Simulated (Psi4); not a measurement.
# QCISD/6-31G(d,p) (Cartesian functions) run of GaH3 (SMILES [H][Ga]([H])[H])

Aim: the energy change on altering one bond length of GaH3 at QCISD/6-31G** (Cartesian functions), from 2 runs. 

Program for the calculation: Psi4 1.11.

8 further runs of the same task are left out: 5 for a known fault of the program, 2 that didn't finish, 1 set aside as unsound or not needed.

### 1 The structure to begin with

GaH3: 4 atoms, total charge 0, spin state singlet. As SMILES, `[H][Ga]([H])[H]`. The shape comes from GFN2-xTB, which is rough for such elements, and wasn't checked as a minimum.

Bond lengths: Ga1–H2 1.567 Å, Ga1–H3 1.567 Å, Ga1–H4 1.566 Å. Angles: H2–Ga1–H3 120.0°, H2–Ga1–H4 120.0°, H3–Ga1–H4 120.0°.

### 2 A single-point energy at QCISD/6-31G(d,p) (Cartesian functions)

File gah3.in:

```
memory 1600 MB

molecule geom {
  0 1
  Ga    -0.000160     0.000060     0.001280
  H      1.566090    -0.029140     0.013370
  H     -0.757820     1.371010    -0.018620
  H     -0.808110    -1.341930     0.003970
  units angstrom
}

set {
  scf_type pk
  freeze_core true
}

energy("qcisd/6-31G**")
```

The run is started by

```bash
psi4 gah3.in gah3.out -n 1
```

gah3.out:

```text
[...]
  Running in c1 symmetry.
[...]
  Nuclear repulsion =   32.001201395424033
[...]
  Multiplicity = 1
[...]
  Nalpha       = 17
  Nbeta        = 17
[...]
    Number of basis functions: 50
[...]
   @RHF iter   1: -1923.14427485326996   -2.89982e+00   5.43358e-02 DIIS/ADIIS
[...]
   @RHF iter   9: -1924.67887850380112   -1.31877e-11   4.97374e-09 DIIS
[...]
    Orbital Energies [Eh]
    ---------------------
    Doubly Occupied:
       1A   -378.842401     2A    -48.217193     3A    -42.549878
       4A    -42.546288     5A    -42.546287     6A     -6.424075
       7A     -4.519193     8A     -4.511709     9A     -4.511708
      10A     -1.207980    11A     -1.203115    12A     -1.203114
      13A     -1.197571    14A     -1.197568    15A     -0.600024
      16A     -0.427364    17A     -0.427307
[...]
  @RHF Final Energy: -1924.67887850380112
   => Energetics <=
    Nuclear Repulsion Energy =             32.0012013954240331
    One-Electron Energy =               -2749.0946103453452452
    Two-Electron Energy =                 792.4145304461200112
    Total Energy =                      -1924.6788785038011156
[...]
 Multipole Moments:
 ------------------------------------------------------------------------------------
     Multipole            Electronic (a.u.)      Nuclear  (a.u.)        Total (a.u.)
 ------------------------------------------------------------------------------------
 L = 1.  Multiply by 2.5417464519 to convert [e a0] to [Debye]
 Dipole X            :         -0.0010526            0.0006334           -0.0004191
 Dipole Y            :          0.0003684           -0.0002375            0.0001308
 Dipole Z            :          0.0078573           -0.0050674            0.0027898
 Magnitude           :                                                    0.0028242
[...]
      * MP2 total energy:                  -1924.943246677329
[...]
      * MP3 total energy:                  -1924.927811998698
[...]
      * QCISD total energy:                -1924.944455462421
[...]
```

Wall time 3.3 s (1 thread of Intel Xeon Platinum 8488C (Sapphire Rapids), shared host); peak memory 0.23 GiB.

### 3 The distorted shape

File job.py:

```python
import psi4

psi4.set_memory('1600 MB')
psi4.set_num_threads(1)
psi4.set_output_file('output.dat', False)

m = psi4.geometry("""
0 1
Ga     0.29569867    -0.00540462     0.00470353
H      2.95948119    -0.05506662     0.02526564
H     -1.13607122     2.58531541    -0.03290202
H     -1.23110555    -2.54139818     0.00978689
units au
""")

psi4.set_options({
    'scf_type': 'pk',
    'freeze_core': True,
})

e = psi4.energy("qcisd/6-31G**")
print(f'qcisd/6-31G** energy: {e:.10f} Eh')
```

The run is started by

```bash
python job.py
```

output.dat:

```text
[...]
  Running in c1 symmetry.
[...]
  Nuclear repulsion =   33.185156029941041
[...]
  Multiplicity = 1
[...]
  Nalpha       = 17
  Nbeta        = 17
[...]
    Number of basis functions: 50
[...]
   @RHF iter   1: -1923.15683068873568   -2.80898e+00   5.42139e-02 DIIS/ADIIS
[...]
   @RHF iter   9: -1924.66946715238760   -1.52340e-11   6.91636e-09 DIIS
[...]
    Orbital Energies [Eh]
    ---------------------
    Doubly Occupied:
       1A   -378.837607     2A    -48.213781     3A    -42.546280
       4A    -42.542734     5A    -42.542573     6A     -6.421067
       7A     -4.515529     8A     -4.509462     9A     -4.508070
      10A     -1.205276    11A     -1.199870    12A     -1.199535
      13A     -1.196361    14A     -1.194180    15A     -0.611711
      16A     -0.437793    17A     -0.424194
[...]
  @RHF Final Energy: -1924.66946715238760
   => Energetics <=
    Nuclear Repulsion Energy =             33.1851560299410409
    One-Electron Energy =               -2751.4971994029547204
    Two-Electron Energy =                 793.6425762206262107
    Total Energy =                      -1924.6694671523873694
[...]
 Multipole Moments:
 ------------------------------------------------------------------------------------
     Multipole            Electronic (a.u.)      Nuclear  (a.u.)        Total (a.u.)
 ------------------------------------------------------------------------------------
 L = 1.  Multiply by 2.5417464519 to convert [e a0] to [Debye]
 Dipole X            :          0.2837677           -0.1543958            0.1293719
 Dipole Y            :         -0.0049340            0.0026525           -0.0022815
 Dipole Z            :          0.0101457           -0.0062640            0.0038817
 Magnitude           :                                                    0.1294503
[...]
      * MP2 total energy:                  -1924.935801771022
[...]
      * MP3 total energy:                  -1924.919810275297
[...]
      * QCISD total energy:                -1924.936419956559
[...]
```

Standard output:

```text
qcisd/6-31G** energy: -1924.9364199566 Eh
```

It took 3.3 s on 1 thread of Intel Xeon Platinum 8488C (Sapphire Rapids), shared host; peak memory 0.23 GiB.

### 4 Results

Level: QCISD/6-31G** (Cartesian functions), 9 core orbitals frozen.

| quantity | value |
| --- | --- |
| first shape: total energy | -1924.94446 Eh |
| first shape: HOMO energy (Hartree–Fock orbitals) | -11.63 eV |
| first shape: LUMO energy (Hartree–Fock orbitals) | 0.82 eV |
| first shape: HOMO–LUMO gap (Hartree–Fock orbitals) | 12.45 eV |
| first shape: correlation energy (9 core orbitals frozen) | -265.6 mEh |
| first shape: T1 diagnostic | 0.011 |
| distorted shape: total energy | -1924.93642 Eh |
| distorted shape: HOMO energy (Hartree–Fock orbitals) | -11.54 eV |
| distorted shape: LUMO energy (Hartree–Fock orbitals) | 0.85 eV |
| distorted shape: HOMO–LUMO gap (Hartree–Fock orbitals) | 12.39 eV |
| distorted shape: correlation energy (9 core orbitals frozen) | -267.0 mEh |
| distorted shape: T1 diagnostic | 0.011 |
| energy change with the Ga1–H2 bond shortened from 1.567 to 1.410 Å | 0.219 eV |

**Reading.** With the Ga1–H2 bond shortened from 1.567 to 1.410 Å the energy rises by 0.22 eV (21.1 kJ/mol). The first shape isn't relaxed at this level, so the change isn't measured from a minimum.
